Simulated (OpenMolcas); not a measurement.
# AlSiH5O2 (SMILES O[SiH2][O][AlH2]): a chain of runs, part 3 of 4

OpenMolcas 26.06. Earlier steps stand in the parts before.

### 5 The energy along one coordinate at SC-NEVPT2(2,2)/ANO-RCC-VDZP (DKH2, RICD fitting, pt2 variant SC-NEVPT2) (run 4)

The input, step4.inp:

```
>>> COPY $CurrDir/step2.RasOrb $Project.RasOrb
>>> ForEach K in (1, 2, 3, 4, 5, 6, 7, 8, 9)

&GATEWAY
 COORD = $CurrDir/point$K.xyz
 BASIS = ANO-RCC-VDZP
 GROUP = NoSym
 RICD

&SEWARD

&RASSCF
 FILEORB = $Project.RasOrb
 SPIN = 1
 NACTEL = 2 0 0
 INACTIVE = 23
 RAS2 = 2
 ORBLISTING = Nothing
 ORBAPPEAR = Compact

&CASPT2
 SC-NEVPT2
 FROZEN = 12
>>> EndDo
```

The run is started by

```sh
$ export MOLCAS_MEM=1860
$ pymolcas step4.inp > step4.log
```

What it wrote:

```text
--- Start Module: gateway ---

                                              &GATEWAY

                       available to each process: 1.9 GB of memory, 1 thread

++    Symmetry information:
      ---------------------

                    Character Table for C1

                             E
                    a        1  x, y, xy, Rz, z, xz, Ry, yz, Rx, I
--

++    Basis set information:
      ----------------------

      Basis set label: O.ANO-RCC...3S2P1D.

      Electronic valence basis set:
      ------------------
      Associated Effective Charge   8.000000 au
      Associated Actual Charge      8.000000 au
      Nuclear Model: Point charge

      Shell  nPrim  nBasis  Cartesian Spherical Contaminant
         s      14       3        X
         p       9       2        X
         d       4       1                 X

      Basis set label: SI.ANO-RCC...4S3P1D.

      Electronic valence basis set:
      ------------------
      Associated Effective Charge  14.000000 au
      Associated Actual Charge     14.000000 au
      Nuclear Model: Point charge

      Shell  nPrim  nBasis  Cartesian Spherical Contaminant
         s      17       4        X
         p      12       3        X
         d       5       1                 X

      Basis set label: O.ANO-RCC...3S2P1D.

      Electronic valence basis set:
      ------------------
      Associated Effective Charge   8.000000 au
      Associated Actual Charge      8.000000 au
      Nuclear Model: Point charge

      Shell  nPrim  nBasis  Cartesian Spherical Contaminant
         s      14       3        X
         p       9       2        X
         d       4       1                 X

      Basis set label: AL.ANO-RCC...4S3P1D.

      Electronic valence basis set:
      ------------------
      Associated Effective Charge  13.000000 au
      Associated Actual Charge     13.000000 au
      Nuclear Model: Point charge

      Shell  nPrim  nBasis  Cartesian Spherical Contaminant
         s      17       4        X
         p      12       3        X
         d       5       1                 X

      Basis set label: H.ANO-RCC...2S1P.

      Electronic valence basis set:
      ------------------
      Associated Effective Charge   1.000000 au
      Associated Actual Charge      1.000000 au
      Nuclear Model: Point charge

      Shell  nPrim  nBasis  Cartesian Spherical Contaminant
         s       8       2        X
         p       4       1        X
--

++    Molecular structure info:
      -------------------------

                    ************************************************
                    **** Cartesian Coordinates / bohr, angstrom ****
                    ************************************************

     Center  Label                x              y              z                     x              y              z
        1      O1              -1.681153       3.433719      -1.680862             -0.889628       1.817046      -0.889474
        2      SI2              0.148291       2.238090       0.520858              0.078472       1.184346       0.275626
        3      O3               0.295311      -0.814952       0.390089              0.156272      -0.431254       0.206426
[... 5 lines of this table left out ...]
        9      H9               2.968896      -5.372404       0.593612              1.571072      -2.842954       0.314126

                    ***************************************
                    *    InterNuclear Distances / bohr    *
                    ***************************************

               1 O1            2 SI2           3 O3            4 AL4           5 H5            6 H6
    1 O1       0.000000
    2 SI2      3.102252        0.000000
    3 O3       5.123130        3.059375        0.000000
    4 AL4      7.847504        6.230543        3.180833        0.000000
[... 4 lines of this table left out ...]
    9 H9      10.214891        8.116694        5.287707        2.983098       10.843364        8.741723

               7 H7            8 H8            9 H9
    7 H7       0.000000
    8 H8       9.347741        0.000000
    9 H9       9.457128        5.270984        0.000000

                    *******************************************
                    *    InterNuclear Distances / angstrom    *
                    *******************************************

               1 O1            2 SI2           3 O3            4 AL4           5 H5            6 H6
    1 O1       0.000000
    2 SI2      1.641641        0.000000
    3 O3       2.711043        1.618952        0.000000
    4 AL4      4.152720        3.297061        1.683224        0.000000
[... 4 lines of this table left out ...]
    9 H9       5.405488        4.295170        2.798134        1.578587        5.738061        4.625920

               7 H7            8 H8            9 H9
    7 H7       0.000000
    8 H8       4.946612        0.000000
    9 H9       5.004497        2.789285        0.000000

                    **************************************
                    *    Valence Bond Angles / degree    *
                    **************************************
                          Atom centers                 Phi
                      6 H6       2 SI2      7 H7       111.81
                      8 H8       4 AL4      9 H9       124.06
--

            Nuclear Potential Energy            210.04739338 au

--- Stop Module: gateway /rc=_RC_ALL_IS_WELL_ ---

--- Start Module: seward ---

                                              &SEWARD

                       available to each process: 1.9 GB of memory, 1 thread

[... 122 lines left out ...]
                                         RASSCF iterations: Energy and convergence statistics
[... 22 lines left out ...]
      conf/sym  11     Coeff  Weight
[... 24 lines left out ...]
      Final state energy(ies):
[... 94 lines left out ...]
      Spin density orbitals for root   1 are written to the SPDORB.1 file
[... 93 lines left out ...]
      Reference energy:        -684.8485586614
[... 16 lines left out ...]
      Total energy:            -685.3786259220
[... 306 lines left out ...]
      Convergence after 13 iterations
[... 16 lines left out ...]
      Natural orbitals and occupation numbers for root  1
[... 23 lines left out ...]
::    RASSCF root number  1 Total energy:   -684.86098699
[... 103 lines left out ...]
 ###    WARNING: User changed nr of frozen orbitals.                         ###
[... 84 lines left out ...]
      Total energy:            -685.3934021501
[... 15 lines left out ...]
      Reference weight:           0.85365
[... 312 lines left out ...]
      Note: transformation to natural orbitals
[... 12 lines left out ...]
      *                                                    Final results                                                     *
[... 20 lines left out ...]
      Von Neumann Entropy (Root   1) =  0.10184
[... 148 lines left out ...]
      Imaginary shift                            0.00
[... 40 lines left out ...]
      Reference weight:           0.85194
[... 27 lines left out ...]
::    SC-NEVPT2 Root  1     Total energy:   -685.38824710
[... 301 lines left out ...]
      printout of CI-coefficients larger than  0.05 for root  1
[... 12 lines left out ...]
++    Final optimization conditions:
[... 46 lines left out ...]
      Dipole Moment (debye):
[... 137 lines left out ...]
 Compute H0 matrices for state    1
[... 29 lines left out ...]
  FINAL SC-NEVPT2 RESULT:
[... 232 lines left out ...]
      Nuclear repulsion energy =  207.40616072
[... 90 lines left out ...]
      energy=    -684.788810
[... 15 lines left out ...]
      RASSCF energy for state  1                   -684.78881020
[... 103 lines left out ...]
      Natural orbitals for root   1 are written to the RASORB.1 file
[... 92 lines left out ...]
  FINAL PC-NEVPT2 RESULT:
[... 15 lines left out ...]
      Reference energy:        -684.7888101995
[... 299 lines left out ...]
                                         RASSCF iterations: Energy and convergence statistics
[... 22 lines left out ...]
      conf/sym  11     Coeff  Weight
[... 24 lines left out ...]
      Final state energy(ies):
[... 94 lines left out ...]
      Spin density orbitals for root   1 are written to the SPDORB.1 file
[... 93 lines left out ...]
      Reference energy:        -684.7466874905
[... 16 lines left out ...]
      Total energy:            -685.2702510876
[... 306 lines left out ...]
      Convergence after 17 iterations
[... 16 lines left out ...]
      Natural orbitals and occupation numbers for root  1
[... 23 lines left out ...]
::    RASSCF root number  1 Total energy:   -684.71575986
[... 103 lines left out ...]
 ###    WARNING: User changed nr of frozen orbitals.                         ###
[... 84 lines left out ...]
      Total energy:            -685.2292357650
[... 15 lines left out ...]
      Reference weight:           0.85542
[... 312 lines left out ...]
      Note: transformation to natural orbitals
[... 12 lines left out ...]
      *                                                    Final results                                                     *
[... 20 lines left out ...]
      Von Neumann Entropy (Root   1) =  0.89932
[... 148 lines left out ...]
      Imaginary shift                            0.00
[... 40 lines left out ...]
      Reference weight:           0.85818
[... 27 lines left out ...]
::    SC-NEVPT2 Root  1     Total energy:   -685.20475956
[... 301 lines left out ...]
      printout of CI-coefficients larger than  0.05 for root  1
[... 12 lines left out ...]
++    Final optimization conditions:
[... 46 lines left out ...]
      Dipole Moment (debye):
[... 14 lines left out ...]
++    LoProp analysis:
      ----------------

++    Static properties:
      ------------------

      LoProp Charges per center

                   O1       SI2      O3       AL4      H5       H6       H7       H8       H9
      Nuclear      8.0000  14.0000   8.0000  13.0000   1.0000   1.0000   1.0000   1.0000   1.0000
      Electronic  -8.4745 -12.7889  -8.9321 -12.1499  -0.9943  -1.1544  -1.1581  -1.1736  -1.1741

      Total       -0.4745   1.2111  -0.9321   0.8501   0.0057  -0.1544  -0.1581  -0.1736  -0.1741
--

      Natural Bond Order analysis for root number:  1

++    Natural Bond Order analysis
      ---------------------------
      Based on LoProp computed density
      -------------------------------------------------------------------------------------
      Atom A       Atom B       Bond Order | Atom A       Atom B       Bond Order
        SI2          H6             0.780  |   AL4          H8             0.790
        SI2          H7             0.782  |   AL4          H9             0.787
      -------------------------------------------------------------------------------------
      NBO located      6.276 electrons involved in    4 bonds.
      NBO located      0.999 non-bonded electrons on atom O1
      NBO located      0.928 non-bonded electrons on atom SI2
      NBO located      0.986 non-bonded electrons on atom SI2
      NBO located      1.000 non-bonded electrons on atom SI2
      NBO located      0.998 non-bonded electrons on atom SI2
      NBO located      0.997 non-bonded electrons on atom SI2
      NBO located      1.000 non-bonded electrons on atom O3
      NBO located      0.980 non-bonded electrons on atom O3
      NBO located      0.980 non-bonded electrons on atom O3
      NBO located      0.947 non-bonded electrons on atom AL4
      NBO located      0.996 non-bonded electrons on atom AL4
      NBO located      1.000 non-bonded electrons on atom AL4
      NBO located      0.999 non-bonded electrons on atom AL4
      NBO located      0.986 non-bonded electrons on atom AL4
      The remaining    6.390 electrons are to be considered as diffuse
--

--

      Average orbitals are written to the RASORB file
      Natural orbitals for root   1 are written to the RASORB.1 file
      Spin density orbitals for root   1 are written to the SPDORB.1 file

--- Stop Module: rasscf /rc=_RC_ALL_IS_WELL_ ---
--- Module rasscf spent 2 seconds ---

--- Start Module: caspt2 ---

                                              &CASPT2

                       available to each process: 1.9 GB of memory, 1 thread

 ###############################################################################
 ###    WARNING: User changed nr of frozen orbitals.                         ###
 ###############################################################################

++    Wave function specifications:
      -----------------------------

      Number of closed shell electrons          22
      Number of electrons in active shells       2
      Max number of holes in RAS1 space          0
      Max number of electrons in RAS3 space      0
      Number of inactive orbitals               11
      Number of active orbitals                  2
      Number of secondary orbitals              64
      Spin quantum number                      0.0
      State symmetry                             1
      Number of CSFs                             3
      Number of CASSCF root(s) available         1
      NEVPT2 state passed to geometry opt.       1
      A file JOBMIX will be created
      This is a CASSCF or RASSCF reference function
--

++    Orbital specifications:
      -----------------------

      Symmetry species                           1
                                                 a
      Frozen orbitals                           12
      Inactive orbitals                         11
      Active orbitals                            2
      Secondary orbitals                        64
      Deleted orbitals                           0
      Number of basis functions                 89
--

++    NEVPT2 specifications:
      ----------------------

      Type of calculation                        SS-NEVPT2
      Internal contraction for energies          partially and strongly contracted
                                                 (PC-NEVPT2 and SC-NEVPT2)
      Denominator threshold for SC-NEVPT2        1.00E-09
      Fock operator                              state-specific
      0th-order Hamiltonian                      DYALL
      IPEA shift                                 0.00
      Real shift                                 0.00
      Imaginary shift                            0.00
      The input orbitals will be transformed to quasi-canonical
--

--------------------------------------------------------------------------------
 Estimated memory requirements:
  POLY3 :                   250070
  RHS:                      548276
  SIGMA :                   524560
  PRPCTL:                        0
 Available workspace:    232485612

++ NEVPT2 computation for group   1

********************************************************************************
 Multi-State initialization phase begins for group   1
--------------------------------------------------------------------------------
********************************************************************************
 Compute H0 matrices for state    1
--------------------------------------------------------------------------------
--------------------------------------------------------------------------------
 H0 matrices have been computed.

********************************************************************************
  NEVPT2 EQUATION SOLUTION
--------------------------------------------------------------------------------

  Total nr of NEVPT2 parameters:
   Before reduction:      368501
   After  reduction:      358872

 Variance of |WF0>:       1.8732885595
-----------------------------------------------------------------------------------------------------------------------------

  FINAL PC-NEVPT2 RESULT:

      Reference energy:        -684.6936630456
      E2 (Non-variational):      -0.5025635144
      E2 (Variational):          -0.5025635144
      Total energy:            -685.1962265599
      Residual norm:              0.0000000000
      Reference weight:           0.85925

      Contributions to the PC-NEVPT2 correlation energy
      Active & Virtual Only:         -0.0000911280
      One Inactive Excited:          -0.0495481928
      Two Inactive Excited:          -0.4529241936

  FINAL SC-NEVPT2 RESULT:

      Reference energy:        -684.6936630456
      E2 (Non-variational):      -0.5025147554
      E2 (Variational):          -0.5025147554
      Total energy:            -685.1961778010
      Residual norm:              0.0000000000
      Reference weight:           0.85933

      Contributions to the SC-NEVPT2 correlation energy
      Active & Virtual only:         -0.0000911593
      One Inactive Excited:          -0.0495000505
      Two Inactive Excited:          -0.4529235456

   (Skip denominator check etc. with SC-NEVPT2 wavefunction)

   (Skipping property calculation,
    use PROP keyword to activate)
--

  Total SC-NEVPT2 energies:
::    SC-NEVPT2 Root  1     Total energy:   -685.19617780

  A NEW JOBIPH FILE NAMED 'JOBMIX' IS PREPARED.
********************************************************************************
--- Stop Module: caspt2 /rc=_RC_ALL_IS_WELL_ ---

>>> END FOREACH

.##################.
.# Happy landing! #.
.##################.

    Timing: Wall=47.30 User=43.39 System=3.69
```

Wall time 48 s (1 thread of Intel Xeon 6975P-C (Granite Rapids), shared host); peak memory 0.083 GiB.

The scan, from its lowest point:

```
H5–O1 (Å)  energy (kJ/mol)
    0.862             38.5
    0.958              0.0
    1.054             13.3
    1.197             78.1
    1.389            191.7
    1.628            323.1
    1.915            431.2
    2.299            495.0
    2.873            517.6
```

[end of part 3 of 4]
